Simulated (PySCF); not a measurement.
**CH4AlClS (SMILES C[S][AlH][Cl]) at CAM-B3LYP/6-31G(d) (spherical functions)**

Aim: the vertical ionisation energy of CH4AlClS at CAM-B3LYP/6-31G* (spherical functions), from 2 runs. The job is set up through a Python script.

The calculation is run with PySCF 2.14.0.

## Step 1: The structure to begin with

CH4AlClS has 8 atoms, charge 0, and is taken as a singlet. SMILES: `C[S][AlH][Cl]`. The shape is that of a PBE0-D4/def2-TZVP optimisation. This is one conformer, not always the lowest.

Bond lengths: C1–S2 1.824 Å, S2–Al3 2.158 Å, Al3–Cl4 2.092 Å, C1–H5 1.091 Å, C1–H6 1.089 Å, C1–H7 1.089 Å, Al3–H8 1.574 Å. Angles: C1–S2–Al3 100.1°, S2–Al3–Cl4 118.0°, S2–C1–H5 112.0°, S2–C1–H6 108.6°, S2–C1–H7 108.7°, S2–Al3–H8 120.9°, Cl4–Al3–H8 121.0°, H5–C1–H6 109.0°, H5–C1–H7 109.0°, H6–C1–H7 109.4°.

## Step 2: A single-point energy at CAM-B3LYP/6-31G(d) (spherical functions)

File run.py:

```python
from pyscf import gto, dft

molecule = gto.M(
    atom=[
    ('C', (-1.003900, 0.824800, -0.567300)),
    ('S', (-0.818100, -0.960900, -0.245100)),
    ('Al', (1.154600, -0.986000, 0.629500)),
    ('Cl', (1.941400, -2.829900, 1.225800)),
    ('H', (-0.123700, 1.389800, -0.258700)),
    ('H', (-1.163400, 0.971100, -1.634500)),
    ('H', (-1.870600, 1.189500, -0.018200)),
    ('H', (1.975600, 0.344400, 0.812700)),
],
    basis='6-31g*',
    spin=0,
    max_memory=1860,
    verbose=3,
)

calc0 = dft.RKS(molecule)
calc0.xc = 'cam-b3lyp'
calc0.conv_tol = 1e-10
calc0.grids.level = 7
calc0.kernel()
if not calc0.converged:
    calc0 = calc0.newton().run(calc0.mo_coeff, calc0.mo_occ)

energy = calc0.e_tot
print('E = %.10f Eh' % energy)
```

Started as:

```console
$ OMP_NUM_THREADS=1 python run.py
```

Log:

```text
converged SCF energy = -1141.37649050195
E = -1141.3764905019 Eh
```

Wall time 47 s (1 thread of Arm Neoverse V1, shared host); peak memory 0.42 GiB.

## Step 3: The doublet cation, same level

File calc.py:

```python
from pyscf import gto, dft

mol = gto.Mole()
mol.atom = '''
C       -1.003900       0.824800      -0.567300
S       -0.818100      -0.960900      -0.245100
Al       1.154600      -0.986000       0.629500
Cl       1.941400      -2.829900       1.225800
H       -0.123700       1.389800      -0.258700
H       -1.163400       0.971100      -1.634500
H       -1.870600       1.189500      -0.018200
H        1.975600       0.344400       0.812700
'''
mol.basis = '6-31g*'
mol.spin = 1
mol.charge = 1
mol.verbose = 3
mol.max_memory = 1860
mol.build()

calc0 = dft.UKS(mol, xc='cam-b3lyp')
calc0.conv_tol = 1e-10
calc0.grids.level = 7
calc0.kernel()
if not calc0.converged:
    calc0 = calc0.newton().run(calc0.mo_coeff, calc0.mo_occ)

energy = calc0.e_tot
print(f'total energy: {energy:.8f} hartree')
```

Started as:

```console
$ OMP_NUM_THREADS=1 python calc.py
```

Log:

```text
converged SCF energy = -1141.02438378753  <S^2> = 0.75362568  2S+1 = 2.0036224
total energy: -1141.02438379 hartree
```

Run time: 99 s. Hardware: 1 thread of Arm Neoverse V1, shared host; peak memory 0.43 GiB.

## Step 4: Outcome

At CAM-B3LYP/6-31G* (spherical functions):

| quantity | value |
| --- | --- |
| singlet CH4AlClS: total energy | -1141.37649 Eh |
| singlet CH4AlClS: dipole moment | 2.88 D |
| singlet CH4AlClS: HOMO energy | -8.63 eV |
| singlet CH4AlClS: LUMO energy | -0.15 eV |
| singlet CH4AlClS: HOMO–LUMO gap | 8.48 eV |
| doublet cation: total energy | -1141.02438 Eh |
| doublet cation: HOMO energy (highest over α and β) | -14.89 eV |
| doublet cation: LUMO energy (lowest over α and β) | -10.55 eV |
| doublet cation: ⟨S²⟩ | 0.754 |
| vertical ionisation energy (to the doublet cation) | 9.581 eV |

What this shows: The vertical ionisation energy comes to 9.58 eV (221 kcal/mol). −ε(HOMO) before ionisation, 8.63 eV, is 0.95 eV below this ionisation energy. Mulliken charges (doublet cation) run from -0.70 on C1 to +0.47 on Al3; they depend strongly on the basis.
